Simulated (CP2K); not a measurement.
**IPEA1-xTB run of CH5BTe (SMILES CB[TeH])**

Aim: the energy difference between two shapes of CH5BTe at IPEA1-xTB, from 2 runs. 

The calculation is run with CP2K 2026.2.

1 further run of the same task is left out (set aside as unsound or not needed).

### 1 The structure to begin with

The species is CH5BTe (8 atoms), meant as a singlet with charge 0. As SMILES, `CB[TeH]`. Geometry: a GFN2-xTB relaxation, a rough one for these elements and not checked as a minimum. This is one conformer, not always the lowest.

Bond lengths: C1–B2 1.571 Å, B2–Te3 2.094 Å, C1–H4 1.090 Å, C1–H5 1.091 Å, C1–H6 1.089 Å, B2–H7 1.171 Å, Te3–H8 1.645 Å. Angles: C1–B2–Te3 124.4°, C1–B2–H7 118.8°, Te3–B2–H7 116.9°, B2–C1–H4 110.9°, B2–C1–H5 110.3°, B2–C1–H6 114.7°, B2–Te3–H8 95.1°, H4–C1–H5 105.4°, H4–C1–H6 107.7°, H5–C1–H6 107.4°.

### 2 Energy and forces at IPEA1-xTB

File qs.inp:

```
&FORCE_EVAL
  METHOD Quickstep
  &DFT
    CHARGE 0
    MULTIPLICITY 1
    &QS
      METHOD XTB
      EPS_DEFAULT 1.0E-10
      &XTB
        GFN_TYPE TBLITE
        &TBLITE
          METHOD IPEA1
        &END TBLITE
        CHECK_ATOMIC_CHARGES F
      &END XTB
    &END QS
    &POISSON
      PERIODIC NONE
      POISSON_SOLVER ANALYTIC
    &END POISSON
    &SCF
      SCF_GUESS ATOMIC
      EPS_SCF 1.0E-06
      MAX_SCF 150
      ADDED_MOS 4
      &DIAGONALIZATION
        ALGORITHM STANDARD
      &END DIAGONALIZATION
      &MIXING
        METHOD DIRECT_P_MIXING
        ALPHA 0.4
      &END MIXING
      &SMEAR ON
        METHOD FERMI_DIRAC
        ELECTRONIC_TEMPERATURE [K] 300
      &END SMEAR
    &END SCF
    &PRINT
      &MOMENTS
        PERIODIC F
        REFERENCE COM
        MAX_MOMENT 1
      &END MOMENTS
      &MO ON
        ENERGIES T
        OCCUPATION_NUMBERS T
        NDIGITS 6
        &EACH
          QS_SCF 0
        &END EACH
        ADD_LAST NUMERIC
      &END MO
      &HIRSHFELD OFF
      &END HIRSHFELD
    &END PRINT
  &END DFT
  &SUBSYS
    &CELL
      ABC [angstrom] 10.1 11.8 10.7
      PERIODIC NONE
    &END CELL
    &COORD
      C      0.151400     0.675890    -0.637360
      B     -0.507510     0.100490     0.667870
      Te    -0.189760    -1.836450     1.398140
      H     -0.608230     1.059070    -1.319430
      H      0.783250     1.531810    -0.395840
      H      0.762830    -0.035370    -1.190130
      H     -1.221070     0.790120     1.290160
      H      0.829080    -2.285570     0.186590
    &END COORD
    &TOPOLOGY
      &CENTER_COORDINATES
      &END CENTER_COORDINATES
    &END TOPOLOGY
  &END SUBSYS
  &PRINT
    &FORCES ON
    &END FORCES
  &END PRINT
&END FORCE_EVAL
&GLOBAL
  PROJECT_NAME qs
  RUN_TYPE ENERGY_FORCE
  PRINT_LEVEL MEDIUM
&END GLOBAL
```

Launch:

```
$ OMP_NUM_THREADS=1 cp2k.psmp qs.inp > qs.out
```

Output:

```text
CP2K| version string:                                       CP2K version 2026.2
[...]
 GLOBAL| Method name                                                        CP2K
[...]
 GLOBAL| Run type                                                   ENERGY_FORCE
[...]
                             - Atoms:                                          8
[...]
                             - Spherical basis functions:                     29
[...]
 Number of electrons:                                                         18
[...]
  *** SCF run converged in    11 steps ***
[...]
  Fermi energy:                                                -0.28409500626902
[...]
 TB_DIPOLE| Moment [Debye]          0.59854140      -0.86066282      -0.30766049
 TB_DIPOLE| Derivative [a.u.]       0.00000000       0.00000000       0.00000000
[...]
 ENERGY| Total FORCE_EVAL ( QS ) energy [hartree]            -10.525870611680503
 FORCES| Atomic forces [hartree/bohr]
 FORCES|   Atom     x               y               z               |f|
 FORCES|      1  2.18598231E-03 -3.85379841E-03 -1.87091960E-03   4.80943042E-03
 FORCES|      2 -5.53010968E-03  1.65293701E-03  7.26870494E-03   9.28161545E-03
 FORCES|      3  1.37113518E-02 -1.44261260E-02 -1.11338971E-02   2.28052175E-02
 FORCES|      4 -3.13666074E-03  3.24329400E-03 -6.14217696E-03   7.62128168E-03
 FORCES|      5  4.74174330E-03  5.94502187E-03 -7.42286578E-04   7.64057615E-03
 FORCES|      6  4.48768601E-03 -2.63935633E-03 -5.13630281E-03   7.31348987E-03
 FORCES|      7 -7.18850086E-03  7.46571344E-03  5.90133705E-03   1.19263239E-02
 FORCES|      8 -9.27149216E-03  2.61231443E-03  1.18555410E-02   1.52754249E-02
 FORCES| Sum    -3.64291930E-17  6.28837260E-17  1.21430643E-17
 FORCES| Total atomic force                                       7.36810906E-17
[...]
```

Run time: 1.4 s. Hardware: 1 thread of AMD EPYC 7R43 (Zen 3), shared host; peak memory 0.19 GiB.

### 3 The distorted shape

File molecule.inp:

```
&global
 project molecule
 run_type ENERGY_FORCE
 print_level MEDIUM
&end global

&force_eval
 method QS
 &dft
  &qs
   method XTB
   eps_default 1.0E-10
   &xtb
    gfn_type TBLITE
    &tblite
     method IPEA1
    &end tblite
    check_atomic_charges F
   &end xtb
  &end qs
  ! no periodic images
  &poisson
   periodic NONE
   poisson_solver ANALYTIC
  &end poisson
  ! self-consistent field
  &scf
   scf_guess ATOMIC
   eps_scf 1.0E-06
   max_scf 150
   added_mos 4
   &diagonalization
    algorithm STANDARD
   &end diagonalization
   &mixing
    method DIRECT_P_MIXING
    alpha 0.4
   &end mixing
   &smear ON
    method FERMI_DIRAC
    electronic_temperature [K] 300
   &end smear
  &end scf
  &print
   &moments
    periodic F
    reference COM
    max_moment 1
   &end moments
   &mo ON
    energies T
    occupation_numbers T
    ndigits 6
    &each
     qs_scf 0
    &end each
    add_last NUMERIC
   &end mo
   &hirshfeld OFF
   &end hirshfeld
  &end print
 &end dft
 ! structure
 &subsys
  ! vacuum box
  &cell
   abc 10.1 11.8 10.7
   periodic NONE
  &end cell
  &coord
   C      0.153915     0.636083    -0.636550
   B     -0.494664     0.096257     0.654863
   Te    -0.200644    -1.840587     1.381566
   H     -0.581629     1.074627    -1.321204
   H      0.759220     1.513484    -0.399821
   H      0.817436    -0.048928    -1.146271
   H     -1.242782     0.816195     1.308461
   H      0.846238    -2.320163     0.188952
  &end coord
  &topology
   &center_coordinates
   &end center_coordinates
  &end topology
 &end subsys
 ! extra output
 &print
  &forces ON
  &end forces
 &end print
&end force_eval
```

Launch:

```
$ OMP_NUM_THREADS=1 cp2k.psmp molecule.inp > molecule.out
```

Output:

```text
CP2K| version string:                                       CP2K version 2026.2
[...]
 GLOBAL| Method name                                                        CP2K
[...]
 GLOBAL| Run type                                                   ENERGY_FORCE
[...]
                             - Atoms:                                          8
[...]
                             - Spherical basis functions:                     29
[...]
 Number of electrons:                                                         18
[...]
  *** SCF run converged in    11 steps ***
[...]
  Fermi energy:                                                -0.28171672825164
[...]
 TB_DIPOLE| Moment [Debye]          0.63148371      -0.79484871      -0.39219717
 TB_DIPOLE| Derivative [a.u.]       0.00000000       0.00000000       0.00000000
[...]
 ENERGY| Total FORCE_EVAL ( QS ) energy [hartree]            -10.522470481719626
 FORCES| Atomic forces [hartree/bohr]
 FORCES|   Atom     x               y               z               |f|
 FORCES|      1  5.72214539E-03  1.89900181E-02 -1.00561681E-02   2.22371367E-02
 FORCES|      2 -3.37674010E-02  1.45552113E-02  3.54106015E-02   5.10490180E-02
 FORCES|      3  1.66286333E-02 -1.95799023E-02 -1.01744386E-02   2.76297524E-02
 FORCES|      4 -1.05438600E-03 -6.97042561E-03 -7.33066955E-03   1.01704119E-02
 FORCES|      5  8.76316822E-03  7.10614060E-03  3.37184868E-03   1.17753860E-02
 FORCES|      6  2.53163464E-03 -7.21964604E-03 -1.22295319E-02   1.44254606E-02
 FORCES|      7  1.38534642E-02 -1.20312177E-02 -1.30584664E-02   2.25209284E-02
 FORCES|      8 -1.26772587E-02  5.14982168E-03  1.40668242E-02   1.96241967E-02
 FORCES| Sum    -8.84708973E-17 -1.67400815E-16 -2.13370988E-16
 FORCES| Total atomic force                                       2.85267087E-16
[...]
```

Wall time 1.4 s (1 thread of AMD EPYC 7R43 (Zen 3), shared host); peak memory 0.19 GiB.

### 4 Outcome

Level: IPEA1-xTB.

| quantity | value |
| --- | --- |
| first shape: total energy | -10.52587 Eh |
| first shape: dipole moment (from atomic charges alone) | 1.09 D |
| first shape: HOMO energy | -11.28 eV |
| first shape: LUMO energy | -6.83 eV |
| first shape: HOMO–LUMO gap | 4.45 eV |
| first shape: largest force on an atom | 1.173 eV/Å |
| distorted shape: total energy | -10.52247 Eh |
| distorted shape: dipole moment (from atomic charges alone) | 1.09 D |
| distorted shape: HOMO energy | -11.25 eV |
| distorted shape: LUMO energy | -6.77 eV |
| distorted shape: HOMO–LUMO gap | 4.48 eV |
| distorted shape: largest force on an atom | 2.625 eV/Å |
| energy change with the atoms displaced | 0.093 eV |

What this shows: With the atoms displaced the energy rises by 0.09 eV (8.9 kJ/mol). The first shape isn't relaxed at this level, so the change isn't measured from a minimum. The largest force (first shape) is 1.17 eV/Å: the shape isn't a stationary point for this species at this level. The dipole (first shape) comes from point charges on the atoms alone, without atomic dipoles, so it is partial. The dipole (distorted shape) comes from point charges on the atoms alone, without atomic dipoles, so it is partial.
